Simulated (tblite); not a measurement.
**GFN1-xTB run of CH4AlNO (SMILES N[C](=O)[AlH2])**

Aim: the vertical singlet–triplet gap of CH4AlNO at GFN1-xTB, from 2 runs. 

The calculation is run with tblite 0.8.0.

34 further runs of the same task are left out: 34 set aside as unsound or not needed.

### 1 The molecule

CH4AlNO has 8 atoms, charge 0, and is taken as a singlet. As SMILES, `N[C](=O)[AlH2]`. Geometry: relaxed at PBE0-D4/def2-TZVP. This is one conformer, not always the lowest.

Bond lengths: N1–C2 1.358 Å, C2–O3 1.222 Å, C2–Al4 2.013 Å, N1–H5 1.004 Å, N1–H6 1.010 Å, Al4–H7 1.578 Å, Al4–H8 1.593 Å. Angles: N1–C2–O3 121.6°, N1–C2–Al4 120.9°, O3–C2–Al4 117.5°, C2–N1–H5 121.5°, C2–N1–H6 119.5°, C2–Al4–H7 117.8°, C2–Al4–H8 120.0°, H5–N1–H6 119.0°, H7–Al4–H8 122.2°.

### 2 Energy and gradient at GFN1-xTB

Input file molecule.xyz:

```xyz
8

N      0.485000     0.783600     1.120300
C     -0.361200     0.556400     0.082300
O     -1.264800     1.333400    -0.188100
Al    -0.166600    -1.082600    -1.070200
H      1.228100     0.145700     1.341300
H      0.368500     1.613300     1.684600
H     -1.194900    -1.277800    -2.250500
H      0.998000    -2.129000    -0.775700
```

Input file xtb_job.py:

```python
import json
import numpy as np
from tblite.interface import Calculator
from tblite.interface import symbols_to_numbers

symbols = list(map(str, np.loadtxt("molecule.xyz", skiprows=2, usecols=0, dtype=str, ndmin=1)))
numbers = np.array(symbols_to_numbers(symbols))
positions = np.loadtxt("molecule.xyz", skiprows=2, usecols=(1, 2, 3), ndmin=2) / 0.529177210903

tb = Calculator("GFN1-xTB", numbers, positions, charge=0, uhf=0)
tb.set("verbosity", 0)
tb.set("accuracy", 0.1)
tb.add("spin-polarization", 1.0)
result = tb.singlepoint()

print(f"total energy: {result.get('energy'):.8f} Eh")
eps = np.atleast_2d(result.get("orbital-energies")) * 27.211386
occ = np.atleast_2d(result.get("orbital-occupations"))
filled = occ.sum(axis=0) if eps.shape[0] == 1 else occ[0]
homo = np.nonzero(filled > 0.5)[0].max()
print("  MO   occupation   energy/eV")
for i in range(max(0, homo - 4), min(eps.shape[1], homo + 5)):
    print(f"{i + 1:4d} {filled[i]:10.4f} {eps[0, i]:12.4f}")
mu = result.get("dipole") * 2.541746
print(f"Dipole moment: {np.linalg.norm(mu):.4f} D, components " + " ".join(f"{c:.4f}" for c in mu))
q = result.get("charges")
g = result.get("gradient")
print("atom     charge      dE/dx        dE/dy        dE/dz   (Eh/bohr)")
for i, s in enumerate(symbols):
    print(f"{s:<2}{i + 1:<3} {q[i]:9.4f} {g[i, 0]:12.7f} {g[i, 1]:12.7f} {g[i, 2]:12.7f}")
print(f"gradient norm {np.linalg.norm(g):.6f} Eh/bohr")
out = {k: np.asarray(result.get(k)).tolist() for k in ("energy", "gradient", "charges", "dipole", "orbital-energies", "orbital-occupations")}
out.update(symbols=symbols, positions=(positions * 0.529177210903).tolist())
json.dump(out, open("results.json", "w"))
```

The run is started by

```console
$ python xtb_job.py
```

Standard output:

```text
total energy: -13.43948406 Eh
  MO   occupation   energy/eV
   7     1.0000     -14.6193
   8     1.0000     -13.9160
   9     1.0000     -12.4431
  10     1.0000     -12.4324
  11     1.0000     -10.8072
  12     0.0000      -6.9222
  13     0.0000      -5.9180
  14     0.0000      -4.2201
  15     0.0000      -3.4932
Dipole moment: 4.7470 D, components 3.7013 -1.2444 2.6993
atom     charge      dE/dx        dE/dy        dE/dz   (Eh/bohr)
N 1     -0.4085    0.0020183   -0.0070045   -0.0037258
C 2      0.3745   -0.0122723    0.0206688    0.0046709
O 3     -0.5130    0.0089184   -0.0111281   -0.0002222
Al4      0.3571    0.0021563   -0.0048206   -0.0018255
H 5      0.2221    0.0007111   -0.0000154    0.0006885
H 6      0.2433    0.0000166    0.0025584    0.0021442
H 7     -0.1176   -0.0027527   -0.0003254   -0.0029679
H 8     -0.1579    0.0012042    0.0000668    0.0012378
gradient norm 0.030543 Eh/bohr
```

Run time: 0.29 s. Hardware: 1 thread of Intel Xeon at 2.70GHz, shared host.

### 3 The triplet, same level

Input file script.py:

```python
"""GFN1-xTB energy and gradient with ASE"""
import json
import numpy as np
from ase import Atoms
from ase.units import Bohr
from tblite.ase import TBLite
from ase.units import kJ, mol as mol_
from ase.units import Debye

atoms = Atoms(["N", "C", "O", "Al", "H", "H", "H", "H"], positions=Bohr * np.array([
    [0.916517, 1.480789, 2.117060],
    [-0.682569, 1.051444, 0.155524],
    [-2.390126, 2.519761, -0.355457],
    [-0.314828, -2.045818, -2.022385],
    [2.320773, 0.275333, 2.534690],
    [0.696364, 3.048695, 3.183433],
    [-2.258034, -2.414692, -4.252829],
    [1.885947, -4.023227, -1.465861],
]))
start = atoms.get_positions()

atoms.calc = TBLite(
    method="GFN1-xTB",
    multiplicity=3,
    accuracy=0.1,
    spin_polarization=1.0,
    verbosity=0,
)
print(f"Energy: {atoms.get_potential_energy() / (kJ / mol_):.6f} kJ/mol")
print(f"Dipole: {np.linalg.norm(atoms.get_dipole_moment()) / Debye:.4f} D")
for a, q in zip(atoms, atoms.get_charges()):
    print(f"{a.symbol}{a.index + 1} {q:+.4f}")
print("Forces (eV/angstrom):")
for a, F in zip(atoms, atoms.get_forces()):
    print(f"{a.symbol:<2} {F[0]:11.6f} {F[1]:11.6f} {F[2]:11.6f}")
json.dump(dict(energy=atoms.get_potential_energy(), forces=atoms.get_forces().tolist(), dipole=atoms.get_dipole_moment().tolist(), charges=atoms.get_charges().tolist(),
               symbols=atoms.get_chemical_symbols(), start=start.tolist(), final=atoms.positions.tolist()), open("results.json", "w"))
```

The run is started by

```console
$ python script.py
```

Standard output:

```text
Energy: -34931.135520 kJ/mol
Dipole: 4.5678 D
N1 -0.4468
C2 +0.3006
O3 -0.4773
Al4 +0.3630
H5 +0.2135
H6 +0.2470
H7 -0.0896
H8 -0.1103
Forces (eV/angstrom):
N     2.219985   -0.060337    2.188978
C     1.871829   -2.918043   -0.529306
O    -3.712189    2.325065   -1.816646
Al   -0.267270    0.401193    0.068115
H     0.019716    0.018810    0.033280
H    -0.127647   -0.300255   -0.376188
H     0.183248    0.172918    0.320285
H    -0.187672    0.360650    0.111481
```

Wall time 0.37 s (1 thread of Intel Xeon at 2.70GHz, shared host).

### 4 Outcome

At GFN1-xTB:

| quantity | value |
| --- | --- |
| singlet: total energy | -13.43948 Eh |
| singlet: dipole moment | 4.75 D |
| singlet: HOMO energy | -10.81 eV |
| singlet: LUMO energy | -6.92 eV |
| singlet: HOMO–LUMO gap | 3.89 eV |
| singlet: largest force on an atom | 1.259 eV/Å |
| triplet: total energy | -13.30457 Eh |
| triplet: dipole moment | 4.57 D |
| triplet: largest force on an atom | 4.742 eV/Å |
| vertical energy of the triplet above the singlet | 3.671 eV |

At this shape the triplet lies 3.67 eV (85 kcal/mol) above the singlet. The largest force (singlet) is 1.26 eV/Å: the shape isn't a stationary point for this species at this level. Mulliken charges (triplet) run from -0.48 on O3 to +0.36 on Al4.
